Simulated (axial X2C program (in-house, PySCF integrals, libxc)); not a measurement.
# TiP: bond curves with and without spin–orbit coupling, part 2 of 2

Computed with an in-house X2C program for linear molecules on PySCF integrals; all-electron X2C, Ti dyall-cv3z, P dyall-v3z. The steps go on from the part before.

## 9. PBE0, 2c

State followed: Ω = 3/2 (excess of +ω over −ω: ω = 3/2). The scan is laid around 2.156 Å, a first estimate of the minimum, and this SCF restarts from the orbitals of the search.

The SCF at the reference distance of 2.156 Å:

```text
two-component X2C + atomic mean field  PBE0
basis functions 162  fitting functions 945  grid points 5084
iter        total energy     max residual
   1      -1194.114850756     1.74e+00
   2      -1195.336034286     5.61e-02
   3      -1195.276322083     1.26e-01
   4      -1195.333202127     3.35e-02
   5      -1195.356580565     3.22e-03
   6      -1195.356745493     9.53e-04
   7      -1195.356759690     3.47e-04
   8      -1195.356763150     4.88e-04
   9      -1195.356770289     1.01e-04
  10      -1195.356772073     4.07e-05
  11      -1195.356772193     1.22e-05
  12      -1195.356772215     6.93e-06
  13      -1195.356772228     3.63e-06
  14      -1195.356772234     1.98e-06
  15      -1195.356772234     8.08e-07
converged
one-electron -1805.52545914  Coulomb 594.83784863  exact exchange -16.01036793  xc functional -49.41543412  nuclear repulsion 80.99651188  atomic mean-field constant -0.23987155
```

Along the bond, energies from the lowest point:

| R (Å) | E (eV) | μ (D) | HOMO (eV) | LUMO (eV) | iterations |
| --- | --- | --- | --- | --- | --- |
| 1.876 | 0.8138 | -5.99 | -4.66 | -2.68 | 18 |
| 1.962 | 0.3122 | -6.27 | -4.91 | -2.75 | 16 |
| 2.027 | 0.1125 | -6.40 | -5.07 | -2.79 | 18 |
| 2.091 | 0.0196 | -6.43 | -5.18 | -2.81 | 17 |
| 2.156 | 0.0000 | -6.39 | -5.24 | -2.82 | 15 |
| 2.232 | 0.0387 | -6.31 | -5.25 | -2.81 | 16 |
| 2.307 | 0.1212 | -6.22 | -5.18 | -2.79 | 15 |
| 2.404 | 0.2681 | -6.09 | -5.06 | -2.76 | 16 |
| 2.522 | 0.4821 | -5.92 | -4.92 | -2.73 | 16 |
| 2.695 | 0.8158 | -5.64 | -4.74 | -2.70 | 16 |

Dipoles are positive if P is the positive end.

Outer spinors at the reference distance:

```
   ω  occupied  ε (eV)              atomic character    λ mixture
 1/2       yes  -14.11   64% P s, 12% Ti p, 11% Ti d       100% σ
-1/2       yes  -13.08   62% P s, 12% Ti p, 12% Ti d       100% σ
 1/2       yes   -5.75   67% P p, 14% Ti d, 12% Ti s       100% σ
-1/2       yes   -5.56   51% P p, 22% Ti s, 14% Ti d  96% σ, 4% π
 1/2       yes   -5.49    64% Ti d, 30% P p, 3% Ti p       100% π
-1/2       yes   -5.49    62% P p, 22% Ti d, 8% Ti p  96% π, 4% σ
 3/2       yes   -5.46    63% P p, 23% Ti d, 8% Ti p       100% π
-3/2       yes   -5.35    60% Ti d, 32% P p, 4% Ti p       100% π
 3/2       yes   -5.24                      99% Ti d       100% δ
-1/2        no   -2.82  48% Ti s, 26% Ti d, 14% Ti p       100% σ
 1/2        no   -2.26  63% Ti s, 18% Ti p, 13% Ti d       100% σ
 1/2        no   -1.83   46% Ti p, 26% Ti d, 24% P p       100% π
-3/2        no   -1.72   46% Ti p, 28% Ti d, 22% P p       100% π
```

PBE0 fields in the half plane through the axis: z from -2.4 to 4.5 Å across, distance from the axis 0.15 to 2.25 Å upwards; Ti lies at z = 0 and P at z = 2.156 Å; the ELF is damped to zero where the density is low.

log10 density (e/bohr³). Ten even steps from '0' (-4.27 ) to '9' (1.40 ):
```
000111111222222222211000
011112222223333332221100
111222222333333333322110
112233333344444444333211
122333444444455554443221
123344566655555555543321
223345677765556665544322
223345679765567986554322
```

ELF. Ten even steps from ' ' (0.00 ) to '@' (0.92 ):
```
                    ..::------::::::..          
      ....          ::==++++++======--::..      
  ..::::::..        --**####********++==--..    
..::----::..        ::**%%%%%%%%%%%%####++--..  
::======::..........::**%%%%%%%%@@@@@@%%##++--..
--====--::::==****++--==%%%%##++**@@@@@@%%##==..
--====--::--##@@%%@@++--####  ::  ==@@@@@@##++::
======::..--%%::@@::##::**::++##@@  @@@@@@%%**--
```

Re = 2.145 Å, ωe = 425 cm⁻¹, Be = 0.1947 cm⁻¹, De = 2.63 eV, μ = -6.40 D.

## 10. HF, 2c

Output at 2.156 Å:

```text
two-component X2C + atomic mean field  HF
basis functions 162  fitting functions 945  grid points 5084
iter        total energy     max residual
   1      -1193.972441896     1.55e-01
   2      -1193.999030562     3.35e-02
   3      -1194.003806267     2.29e-02
   4      -1194.012117017     1.04e-02
   5      -1194.017134273     8.98e-03
   6      -1194.021480477     8.97e-03
   7      -1194.026332147     5.80e-03
   8      -1194.028214934     4.63e-03
   9      -1194.029066331     5.08e-03
  10      -1194.028215140     4.63e-03
  11      -1194.025129095     2.44e-03
  12      -1194.024483015     2.31e-03
  13      -1194.024009598     1.89e-03
  14      -1194.023334132     2.63e-03
  15      -1194.024707864     2.14e-03
  16      -1194.024607316     2.04e-03
  17      -1194.024979801     2.45e-03
  18      -1194.024822133     2.25e-03
  19      -1194.024325007     1.90e-03
  20      -1194.024033733     1.96e-03
  21      -1194.023796667     2.32e-03
  22      -1194.023793210     2.34e-03
  23      -1193.972441896     1.92e-01
  24      -1193.999024303     3.04e-02
  25      -1194.008269253     8.67e-02
  26      -1194.015714845     3.12e-02
  27      -1194.023442163     4.08e-02
  28      -1194.025876132     2.87e-02
  29      -1194.028980512     6.48e-03
  30      -1194.030388647     1.51e-02
  31      -1194.035763477     4.32e-02
  32      -1194.038862874     3.76e-02
  33      -1194.042664324     5.46e-03
  34      -1194.043571669     4.14e-03
  35      -1194.044189140     4.92e-03
  36      -1194.044297671     1.27e-03
  37      -1194.044350389     1.10e-03
  38      -1194.044365031     9.13e-04
  39      -1194.044370794     1.84e-04
  40      -1194.044372091     1.27e-04
  41      -1194.044372561     7.64e-05
  42      -1194.044372709     4.14e-05
  43      -1194.044372790     3.92e-05
  44      -1194.044372848     3.64e-05
  45      -1194.044372899     3.28e-05
  46      -1194.044372950     2.88e-05
  47      -1194.044373017     3.07e-05
  48      -1194.044373104     4.08e-05
  49      -1194.044373191     3.00e-05
  50      -1194.044373246     2.14e-05
  51      -1194.044373271     1.86e-05
  52      -1194.044373288     1.55e-05
  53      -1194.044373304     1.20e-05
  54      -1194.044373318     1.07e-05
  55      -1194.044373325     6.17e-06
  56      -1194.044373328     4.82e-06
  57      -1194.044373329     3.04e-06
  58      -1194.044373329     2.33e-06
converged
one-electron -1803.22351422  Coulomb 592.61711151  exact exchange -64.19461095  xc functional 0.00000000  nuclear repulsion 80.99651188  atomic mean-field constant -0.23987155
```

No constants are quoted: too few points lie around the minimum for a second fit to confirm the first.

## 11. B3LYP, 2c

The SCF at the reference distance of 2.156 Å:

```text
two-component X2C + atomic mean field  B3LYP
basis functions 162  fitting functions 945  grid points 5084
iter        total energy     max residual
   1      -1195.726850947     2.58e-02
   2      -1195.728249543     7.07e-03
   3      -1195.712304202     3.21e-02
   4      -1195.729142037     2.21e-03
   5      -1195.729236076     1.11e-03
   6      -1195.729273375     9.75e-04
   7      -1195.729344990     4.40e-04
   8      -1195.729390554     3.59e-04
   9      -1195.729398166     8.27e-05
  10      -1195.729398633     2.18e-05
  11      -1195.729398741     9.77e-06
  12      -1195.729398758     5.00e-06
  13      -1195.729398761     1.65e-06
  14      -1195.729398761     1.45e-06
converged
one-electron -1805.53599447  Coulomb 594.82914655  exact exchange -12.80014479  xc functional -52.97904638  nuclear repulsion 80.99651188  atomic mean-field constant -0.23987155
```

Re = 2.140 Å, ωe = 454 cm⁻¹, ωexe = 3.8 cm⁻¹, Be = 0.1957 cm⁻¹, De = 2.59 eV, μ = -6.15 D.

## 12. Correlated methods, 2c

Correlated methods: 9 electrons correlated (frozen shells, counted by type: Ti 3 s, 2 p; P 2 s, 1 p), 251 virtual spinors in MP2, 90 natural virtuals in coupled cluster.

Output of the correlated part at 2.156 Å:

```text
correlated 9  virtual 251  natural virtual 90  E(MP2) -0.165366971  MP2 remainder -0.005167948
iter   CCSD correlation   residual
   1     -0.177153758   1.47e-01
   2     -0.186587973   9.34e-02
   3     -0.194003616   7.09e-02
   4     -0.201778925   5.25e-02
   5     -0.204853021   2.73e-02
   6     -0.206479839   1.52e-02
   7     -0.206949889   7.85e-03
   8     -0.207023420   3.68e-03
   9     -0.207103632   1.64e-03
  10     -0.207108860   6.98e-04
  11     -0.207117129   3.25e-04
  12     -0.207112717   1.76e-04
  13     -0.207116330   1.05e-04
  14     -0.207118814   5.91e-05
  15     -0.207122171   3.72e-05
  16     -0.207123560   2.19e-05
  17     -0.207123414   1.49e-05
  18     -0.207123147   1.08e-05
  19     -0.207122753   7.36e-06
  20     -0.207122797   4.81e-06
  21     -0.207122793   3.36e-06
(T) -0.016978175  T1 0.1717  D1 0.3371  max T2 0.092
```

MP2: No constants are quoted: the reference is strongly spin-contaminated.

CCSD: Re = 2.228 Å, ωe = 375 cm⁻¹, Be = 0.1805 cm⁻¹, De = 1.25 eV. T1 at Re = 0.110 (Lee–Taylor, the printed value over √2).

CCSD(T): Re = 2.187 Å, ωe = 416 cm⁻¹, Be = 0.1873 cm⁻¹, De = 1.54 eV. T1 at Re = 0.117 (Lee–Taylor, the printed value over √2).

## 13. A higher determinant, 2c

State: Ω = 5/2 (excess of +ω over −ω: ω = 5/2).

Output at the reference distance:

```text
two-component X2C + atomic mean field  PBE0
basis functions 162  fitting functions 945  grid points 5084
iter        total energy     max residual
   1      -1194.113946662     1.74e+00
   2      -1195.335116654     5.61e-02
   3      -1195.275216224     1.26e-01
   4      -1195.332233550     3.37e-02
   5      -1195.355665752     3.20e-03
   6      -1195.355828569     9.52e-04
   7      -1195.355842704     3.44e-04
   8      -1195.355846129     4.86e-04
   9      -1195.355853183     1.01e-04
  10      -1195.355854958     4.07e-05
  11      -1195.355855077     1.22e-05
  12      -1195.355855100     6.91e-06
  13      -1195.355855112     3.60e-06
  14      -1195.355855118     1.97e-06
  15      -1195.355855118     8.01e-07
converged
one-electron -1805.51803886  Coulomb 594.83100190  exact exchange -16.01034838  xc functional -49.41511011  nuclear repulsion 80.99651188  atomic mean-field constant -0.23987155
```

| R (Å) | E above the lowest PBE0 point (eV) |
| --- | --- |
| 1.876 | 0.838 |
| 1.962 | 0.337 |
| 2.027 | 0.137 |
| 2.091 | 0.045 |
| 2.156 | 0.025 |
| 2.232 | 0.064 |
| 2.307 | 0.146 |
| 2.404 | 0.293 |
| 2.522 | 0.507 |

Re = 2.145 Å, ωe = 425 cm⁻¹, Be = 0.1947 cm⁻¹, μ = -6.40 D. Te = 0.02 eV. As a difference of two determinants it need not be a gap between pure terms.

## 14. The 2c curves together

Energy (eV) of the followed determinant, 2c, from each level's lowest point:

| R (Å) | PBE0 | HF | MP2 (spin-contaminated) | CCSD | CCSD(T) | B3LYP |
| --- | --- | --- | --- | --- | --- | --- |
| 1.876 | 0.814 | 2.710 | 1.232 | n/a | n/a | 0.848 |
| 1.962 | 0.312 | 1.817 | 0.810 | 0.561 | 0.458 | 0.326 |
| 2.027 | 0.113 | 1.303 | 0.548 | 0.281 | 0.202 | 0.114 |
| 2.091 | 0.020 | 0.899 | 0.337 | 0.114 | 0.059 | 0.016 |
| 2.156 | 0.000 | 0.591 | 0.180 | 0.028 | 0.000 | 0.000 |
| 2.232 | 0.039 | 0.330 | 0.059 | 0.000 | 0.005 | 0.048 |
| 2.307 | 0.121 | 0.158 | 0.000 | 0.027 | 0.065 | 0.141 |
| 2.404 | 0.268 | 0.037 | 0.025 | 0.125 | 0.203 | 0.299 |
| 2.522 | 0.482 | 0.000 | 0.165 | n/a | n/a | 0.525 |
| 2.695 | 0.816 | 0.092 | 0.418 | n/a | n/a | 0.874 |

The whole job took 2.1 min on 1 thread of Arm Neoverse V1, shared host; peak memory 0.57 GiB.

## 15. Results

The summary covers parts 1 to 2.

Lowest determinant that the search found at its distance, spin-free: M_S = 1/2, Λ = 2 (beyond closed shells: δ+α).

Lowest determinant that the search found at its distance, 2c: Ω = 3/2 (excess of +ω over −ω: ω = 3/2).

```json
{"Hamiltonian": "spin-free", "level": "PBE0", "Re (Å)": "2.145", "ωe (cm⁻¹)": "425", "De (eV)": "2.62", "μ (D)": "-6.40"}
{"Hamiltonian": "spin-free", "level": "CCSD", "Re (Å)": "2.228", "ωe (cm⁻¹)": "373", "De (eV)": "1.25", "μ (D)": "n/a"}
{"Hamiltonian": "spin-free", "level": "CCSD(T)", "Re (Å)": "2.187", "ωe (cm⁻¹)": "417", "De (eV)": "1.53", "μ (D)": "n/a"}
{"Hamiltonian": "spin-free", "level": "B3LYP", "Re (Å)": "2.139", "ωe (cm⁻¹)": "454", "De (eV)": "2.57", "μ (D)": "-6.15"}
{"Hamiltonian": "2c", "level": "PBE0", "Re (Å)": "2.145", "ωe (cm⁻¹)": "425", "De (eV)": "2.63", "μ (D)": "-6.40"}
{"Hamiltonian": "2c", "level": "CCSD", "Re (Å)": "2.228", "ωe (cm⁻¹)": "375", "De (eV)": "1.25", "μ (D)": "n/a"}
{"Hamiltonian": "2c", "level": "CCSD(T)", "Re (Å)": "2.187", "ωe (cm⁻¹)": "416", "De (eV)": "1.54", "μ (D)": "n/a"}
{"Hamiltonian": "2c", "level": "B3LYP", "Re (Å)": "2.140", "ωe (cm⁻¹)": "454", "De (eV)": "2.59", "μ (D)": "-6.15"}
```

Dipoles are positive if P is the positive end. No constants: spin-free HF (too few points lie around the minimum for a second fit to confirm the first); spin-free MP2 (the reference is strongly spin-contaminated); 2c HF (too few points lie around the minimum for a second fit to confirm the first); 2c MP2 (the reference is strongly spin-contaminated). Spin-free ⟨S²⟩ is off its pure value at PBE0 1.21, B3LYP 1.00.

Time per point (s) on 1 thread of Arm Neoverse V1, shared host (2c runs; CCSD comes with the CCSD(T) run); the times are rough: PBE0 0.6, CCSD(T) 4.9, B3LYP 0.62.

At CCSD(T), going from spin-free to two-component changes Re by 0 mÅ, ωe by -0.3 %, which is small (part of it comes from the scalar share of the two-electron terms). De moves by +0.01 eV; both De rest on single-determinant atoms, which can miss part of an open shell's spin–orbit lowering. The higher determinant (M_S = 1/2, Λ = 0, spin-free) falls 0.14 eV below the followed state's lowest point along the scan, so the followed state isn't shown to be the ground state.

De refers to Ti + P, each in the lowest determinant found, which need not be this curve's own limit. Each curve is one determinant whose occupation by symmetry is held fixed; it was picked as the lowest of a PBE0 search that is not exhaustive. Dissociation energies refer to the lowest single-determinant-based atoms at the same level and basis. Density functionals use the spin component along the axis (collinear). Coupled cluster ran in a truncated set of natural virtual spinors; the MP2 energy of the rest was added. The spin-free determinant is spin-contaminated at some levels. T1 at Re is 0.117 (Lee–Taylor), above the customary mark of 0.02.
